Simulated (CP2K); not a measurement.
# GaSiH5 (SMILES [SiH3][GaH2]): B3LYP/x2c-SVPall (scZORA, ngrids 5)

Aim: the energy difference between two shapes of GaSiH5 at B3LYP/x2c-SVPall (scZORA, ngrids 5), from 2 runs. 

The calculation is run with CP2K 2026.2.

4 further runs of the same task are left out: 1 that didn't finish, 3 set aside as unsound or not needed.

**1. The system as given**

GaSiH5 has 7 atoms, charge 0, and is taken as a singlet. SMILES: `[SiH3][GaH2]`. Geometry: a GFN2-xTB relaxation, a rough one for these elements and not checked as a minimum.

Bond lengths: Si1–Ga2 2.406 Å, Si1–H3 1.476 Å, Si1–H4 1.477 Å, Si1–H5 1.477 Å, Ga2–H6 1.617 Å, Ga2–H7 1.617 Å. Angles: Si1–Ga2–H6 127.6°, Si1–Ga2–H7 127.0°, Ga2–Si1–H3 112.1°, Ga2–Si1–H4 111.1°, Ga2–Si1–H5 112.6°, H6–Ga2–H7 105.5°, H3–Si1–H4 107.0°, H3–Si1–H5 106.8°, H4–Si1–H5 107.0°.

**2. Energy and one-electron properties at B3LYP/x2c-SVPall (scZORA, ngrids 5)**

Contents of molecule.xyz:

```xyz
7

Si    -0.788130    -0.468980    -0.560650
Ga     0.970610     0.587670     0.696720
H     -1.968650    -0.762140     0.275980
H     -0.334410    -1.752770    -1.132970
H     -1.258820     0.362250    -1.686530
H      0.826030     1.765350     1.795400
H      2.553380     0.268620     0.612040
```

Contents of mol.inp:

```
&GLOBAL
  PROJECT mol
  RUN_TYPE ENERGY_FORCE
  PRINT_LEVEL MEDIUM
&END GLOBAL

&FORCE_EVAL
  METHOD Quickstep
  &DFT
    BASIS_SET_FILE_NAME ./x2c_svpall.basis
    POTENTIAL_FILE_NAME POTENTIAL
    CHARGE 0
    MULTIPLICITY 1
    &QS
      METHOD GAPW
      EPS_DEFAULT 1.0E-10
    &END QS
    &MGRID
      CUTOFF 250
      REL_CUTOFF 40
      NGRIDS 5
    &END MGRID
    &POISSON
      PERIODIC NONE
      POISSON_SOLVER WAVELET
    &END POISSON
    &SCF
      SCF_GUESS ATOMIC
      EPS_SCF 1.0E-06
      MAX_SCF 80
      ADDED_MOS 5
      &DIAGONALIZATION
        ALGORITHM STANDARD
      &END DIAGONALIZATION
      &MIXING
        METHOD DIRECT_P_MIXING
        ALPHA 0.4
      &END MIXING
    &END SCF
    &XC
      &XC_FUNCTIONAL
        &HYB_GGA_XC_B3LYP
        &END HYB_GGA_XC_B3LYP
      &END XC_FUNCTIONAL
      &HF
        FRACTION 0.2
        &SCREENING
          EPS_SCHWARZ 1.0E-09
          SCREEN_ON_INITIAL_P F
        &END SCREENING
        &INTERACTION_POTENTIAL
          POTENTIAL_TYPE COULOMB
        &END INTERACTION_POTENTIAL
        &MEMORY
          MAX_MEMORY 1050
        &END MEMORY
      &END HF
    &END XC
    &RELATIVISTIC
      METHOD ZORA
      ZORA_TYPE scMP
      TRANSFORMATION ATOM
      POTENTIAL FULL
    &END RELATIVISTIC
    &PRINT
      &MOMENTS
        PERIODIC F
        REFERENCE COM
        MAX_MOMENT 2
      &END MOMENTS
      &MO ON
        ENERGIES T
        OCCUPATION_NUMBERS T
        NDIGITS 6
        &EACH
          QS_SCF 0
        &END EACH
        ADD_LAST NUMERIC
      &END MO
      &HIRSHFELD OFF
      &END HIRSHFELD
      &KINETIC_ENERGY ON
      &END KINETIC_ENERGY
    &END PRINT
  &END DFT
  &SUBSYS
    &CELL
      ABC [angstrom] 11.5 11.5 11.5
      PERIODIC NONE
    &END CELL
    &TOPOLOGY
      COORD_FILE_NAME molecule.xyz
      COORD_FILE_FORMAT XYZ
      &CENTER_COORDINATES
      &END CENTER_COORDINATES
    &END TOPOLOGY
    &KIND Si
      BASIS_SET x2c-SVPall
      POTENTIAL ALL
    &END KIND
    &KIND Ga
      BASIS_SET x2c-SVPall
      POTENTIAL ALL
    &END KIND
    &KIND H
      BASIS_SET x2c-SVPall
      POTENTIAL ALL
    &END KIND
  &END SUBSYS
  &PRINT
    &FORCES ON
    &END FORCES
  &END PRINT
&END FORCE_EVAL
```

Started as:

```sh
$ OMP_NUM_THREADS=1 cp2k.psmp -i mol.inp > mol.out 2>&1
```

What it wrote:

```text
CP2K| version string:                                       CP2K version 2026.2
[...]
 GLOBAL| Method name                                                        CP2K
[...]
 GLOBAL| Run type                                                   ENERGY_FORCE
[...]
 DFT| Spin restricted Kohn-Sham (RKS) calculation                            RKS
 DFT| Multiplicity                                                             1
[...]
 DFT| Charge                                                                   0
[...]
 FUNCTIONAL| HYB_GGA_XC_B3LYP:
[...]
 QS| Method:                                                                GAPW
[...]
 QS| Density cutoff [a.u.]:                                                125.0
[...]
 QS| Relative density cutoff [a.u.]:                                        20.0
[...]
                             - Atoms:                                          7
[...]
                             - Spherical basis functions:                     75
[...]
 Number of electrons:                                                         50
[...]
     1 P_Mix/Diag. 0.40E+00   21.2     0.38431957     -2240.4786665371 -2.24E+03
[...]
    12 DIIS/Diag.  0.24E-06    1.5     0.00000049     -2240.4277469692  0.00E+00
  *** SCF run converged in    12 steps ***
[...]
  Overlap energy of the core charge distribution:               0.00000027498421
  Self energy of the core charge distribution:               -685.96399110988466
  Core Hamiltonian energy:                                  -1673.64618640422236
  Hartree energy:                                             129.13244943211032
  Exchange-correlation energy:                                -14.31560840556613
  Hartree-Fock Exchange energy:                               -19.30551079179240
[...]
                     Mulliken Population Analysis
 #  Atom  Element  Kind  Atomic population                           Net charge
       1     Si       1         13.794879                              0.205121
       2     Ga       2         30.776787                              0.223213
       3     H        3          1.075363                             -0.075363
       4     H        3          1.075961                             -0.075961
       5     H        3          1.074492                             -0.074492
       6     H        3          1.101616                             -0.101616
       7     H        3          1.100902                             -0.100902
 # Total charge                             50.000000                  0.000000
[...]
  Dipole moment [Debye]
    X= -0.4030608E+00 Y= -0.2028887E+00 Z= -0.2780229E+00  Total=      0.5300176
  Quadrupole moment [Debye*Angstrom]
[...]
 ENERGY| Total FORCE_EVAL ( QS ) energy [hartree]          -2240.427746969220607
 FORCES| Atomic forces [hartree/bohr]
 FORCES|   Atom     x               y               z               |f|
 FORCES|      1  2.15171561E-03 -1.39175803E-03  1.53492841E-03   2.98711830E-03
 FORCES|      2  1.64137139E-02  1.10741108E-02  1.11280043E-02   2.27129569E-02
 FORCES|      3 -4.37953107E-03 -2.45037238E-04  5.17508240E-03   6.78393791E-03
 FORCES|      4  2.89991017E-03 -5.02847035E-03 -2.06030070E-03   6.15953180E-03
 FORCES|      5 -3.04794792E-04  5.80274680E-03 -4.30624050E-03   7.23245999E-03
 FORCES|      6 -5.78324643E-03 -7.35132765E-03 -7.68939102E-03   1.21084554E-02
 FORCES|      7 -1.10024452E-02 -2.71557787E-03 -4.02420063E-03   1.20259035E-02
 FORCES| Sum    -4.67787374E-06  1.44686464E-04 -2.42117768E-04
 FORCES| Total atomic force                                       2.82094078E-04
[...]
```

It took 4 min on 1 thread of Arm Neoverse V2, shared host; peak memory 0.77 GiB.

Atomic charges (e):

```
atom  Mulliken
 Si1    +0.205
 Ga2    +0.223
  H3    -0.075
  H4    -0.076
  H5    -0.074
  H6    -0.102
  H7    -0.101
```

**3. The distorted shape at the same level**

Contents of molecule.xyz:

```xyz
7

Si    -0.866291    -0.352742    -0.356897
Ga     0.991109     0.539866     0.738639
H     -1.960448    -0.629887     0.333943
H     -0.257852    -1.872263    -1.112210
H     -1.406321     0.393165    -1.763460
H      0.809078     1.737747     1.873923
H      2.551485     0.236055     0.685442
```

Contents of gas.inp:

```
&GLOBAL
  PROJECT gas
  RUN_TYPE ENERGY_FORCE
  PRINT_LEVEL MEDIUM
&END

&FORCE_EVAL
  METHOD Quickstep
  &DFT
    BASIS_SET_FILE_NAME ./x2c_svpall.basis
    POTENTIAL_FILE_NAME POTENTIAL
    # Quickstep
    &QS
      METHOD GAPW
      EPS_DEFAULT 1.0E-10
    &END
    # real-space grids
    &MGRID
      CUTOFF 250
      REL_CUTOFF 40
      NGRIDS 5
    &END
    &POISSON
      PERIODIC NONE
      POISSON_SOLVER WAVELET
    &END
    &SCF
      SCF_GUESS ATOMIC
      EPS_SCF 1.0E-06
      MAX_SCF 80
      ADDED_MOS 5
      &DIAGONALIZATION
        ALGORITHM STANDARD
      &END
      &MIXING
        METHOD DIRECT_P_MIXING
        ALPHA 0.4
      &END
    &END
    # functional
    &XC
      &XC_FUNCTIONAL
        &HYB_GGA_XC_B3LYP
        &END
      &END
      # exact exchange
      &HF
        FRACTION 0.2
        &SCREENING
          EPS_SCHWARZ 1.0E-09
        &END
        &MEMORY
          MAX_MEMORY 1050
        &END
      &END
    &END
    &RELATIVISTIC
      METHOD ZORA
      ZORA_TYPE scMP
      TRANSFORMATION ATOM
      POTENTIAL FULL
    &END
    # extra output
    &PRINT
      &MOMENTS
        PERIODIC F
        REFERENCE COM
        MAX_MOMENT 2
      &END
      &MO ON
        ENERGIES T
        OCCUPATION_NUMBERS T
        NDIGITS 6
        &EACH
          QS_SCF 0
        &END
        ADD_LAST NUMERIC
      &END
      &HIRSHFELD OFF
      &END
      &KINETIC_ENERGY ON
      &END
    &END
  &END
  &SUBSYS
    &CELL
      ABC 11.5 11.5 11.5
      PERIODIC NONE
    &END
    &TOPOLOGY
      COORD_FILE_NAME molecule.xyz
      COORD_FILE_FORMAT XYZ
      &CENTER_COORDINATES
      &END
    &END
    &KIND Si
      BASIS_SET x2c-SVPall
      POTENTIAL ALL
    &END
    &KIND Ga
      BASIS_SET x2c-SVPall
      POTENTIAL ALL
    &END
    &KIND H
      BASIS_SET x2c-SVPall
      POTENTIAL ALL
    &END
  &END
  &PRINT
    &FORCES ON
    &END
  &END
&END
```

Started as:

```sh
$ OMP_NUM_THREADS=1 cp2k.psmp -i gas.inp > gas.out 2>&1
```

What it wrote, cut to the lines that bear on the results:

```text
CP2K| version string:                                       CP2K version 2026.2
[...]
 GLOBAL| Method name                                                        CP2K
[...]
 GLOBAL| Run type                                                   ENERGY_FORCE
[...]
 DFT| Spin restricted Kohn-Sham (RKS) calculation                            RKS
 DFT| Multiplicity                                                             1
[...]
 DFT| Charge                                                                   0
[...]
 FUNCTIONAL| HYB_GGA_XC_B3LYP:
[...]
 QS| Method:                                                                GAPW
[...]
 QS| Density cutoff [a.u.]:                                                125.0
[...]
 QS| Relative density cutoff [a.u.]:                                        20.0
[...]
                             - Atoms:                                          7
[...]
                             - Spherical basis functions:                     75
[...]
 Number of electrons:                                                         50
[...]
     1 P_Mix/Diag. 0.40E+00   21.2     0.38842518     -2240.4209938919 -2.24E+03
[...]
    12 DIIS/Diag.  0.56E-06    1.5     0.00000051     -2240.3826033935 -2.73E-12
  *** SCF run converged in    12 steps ***
[...]
  Overlap energy of the core charge distribution:               0.00000145393970
  Self energy of the core charge distribution:               -685.96399110988466
  Core Hamiltonian energy:                                  -1673.75509126754673
  Hartree energy:                                             129.23603819571863
  Exchange-correlation energy:                                -14.27330033362475
  Hartree-Fock Exchange energy:                               -19.29168244751759
[...]
                     Mulliken Population Analysis
 #  Atom  Element  Kind  Atomic population                           Net charge
       1     Si       1         13.800129                              0.199871
       2     Ga       2         30.763288                              0.236712
       3     H        3          1.076112                             -0.076112
       4     H        3          1.099667                             -0.099667
[...]
  Dipole moment [Debye]
    X= -0.3077364E+00 Y=  0.6787068E-01 Z=  0.2839895E+00  Total=      0.4242148
  Quadrupole moment [Debye*Angstrom]
[...]
 ENERGY| Total FORCE_EVAL ( QS ) energy [hartree]          -2240.382603393485169
[...]
```

Wall time 3.9 min (1 thread of Arm Neoverse V2, shared host); peak memory 0.77 GiB.

Atomic charges (e):

```csv
atom,Mulliken
Si1,+0.200
Ga2,+0.237
H3,-0.076
H4,-0.100
H5,-0.065
H6,-0.113
H7,-0.082
```

**4. Summary of results**

At B3LYP/x2c-SVPall (scZORA, ngrids 5):

| quantity | value |
| --- | --- |
| first shape: total energy | -2240.42775 Eh |
| first shape: dipole moment | 0.53 D |
| first shape: HOMO energy | -7.72 eV |
| first shape: LUMO energy | -2.37 eV |
| first shape: HOMO–LUMO gap | 5.35 eV |
| first shape: largest force on an atom | 1.168 eV/Å |
| distorted shape: total energy | -2240.38260 Eh |
| distorted shape: dipole moment | 0.42 D |
| distorted shape: HOMO energy | -7.56 eV |
| distorted shape: LUMO energy | -2.65 eV |
| distorted shape: HOMO–LUMO gap | 4.91 eV |
| distorted shape: largest force on an atom | 6.980 eV/Å |
| energy change with the atoms displaced | 1.228 eV |

In words: With the atoms displaced the energy rises by 1.23 eV (119 kJ/mol). The first shape isn't relaxed at this level, so the change isn't measured from a minimum. The largest force (first shape) is 1.17 eV/Å: the shape isn't a stationary point for this species at this level.
